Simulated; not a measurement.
# Rb: the cost of one run

Program: an electronic-structure code. Level of theory: DFT PBE+D3(BJ), scalar-relativistic, plane waves, PAW. These are calculated values, not measurements.

5 further runs of the same task are left out: 1 that didn't finish, 4 set aside as unsound or not needed.

## (1) The structure to begin with

The structure is hexagonal, space group P6_3/mmc (No. 194). Conventional cell: a = 2.948 Å, b = 2.948 Å, c = 4.853 Å, α = 90.00°, β = 90.00°, γ = 120.00°. Li (site symmetry -6m2) is surrounded by 12 Li at 2.95 to 2.96 Å.

Structure file:

```
Li
1.0
     2.94767    0.00000    0.00000
    -1.47384    2.55276    0.00000
     0.00000    0.00000    4.85325
Li
2
Direct
  0.33333 0.66667 0.25000
  0.66667 0.33333 0.75000
```

This cell was relaxed beforehand with the same method: volume 18.26 Å³/atom, gap on the mesh none (metal).

(A quick probe on a coarse mesh, which set the mesh and smearing, is not shown.)

## (3) The relaxation (Rb, the other end member)

File input.yaml:

```yaml
crystal:
  lattice:
    - [4.2959484561, 0.0, 0.0]
    - [-2.147974228, 3.7204004963, 0.0]
    - [0.0, 0.0, 7.0731402757]
  atoms:
    - { symbol: Rb, position: [0.3333333333, 0.6666666667, 0.25] }
    - { symbol: Rb, position: [0.6666666667, 0.3333333333, 0.75] }
basis:
  ecutwfc: 420
kpoints:
  mp_grid: { grid: [12, 12, 6] }
hamiltonian:
  xc: pbe
  dispersion: d3bj
scf:
  occupations: { method: gaussian, width: 0.1 }
output:
  forces: true
  stress: true
  eigenvalues: true
relax:
  adjacent_minimum: "off"
  f_tol: 0.01
  max_steps: 60
  cell: { stress_tol: 0.1 }
```

Command:

```sh
$ dft run input.yaml --threads 1 --pin off --max-ram 2560MiB --backend cpu --events-out ev --progress --plain --runs-dir out
```

**Question.** How long does this run take on 1 thread of Arm Neoverse V2, shared host, and how much memory does it need?

About 35 s, with a peak of 0.47 GiB.
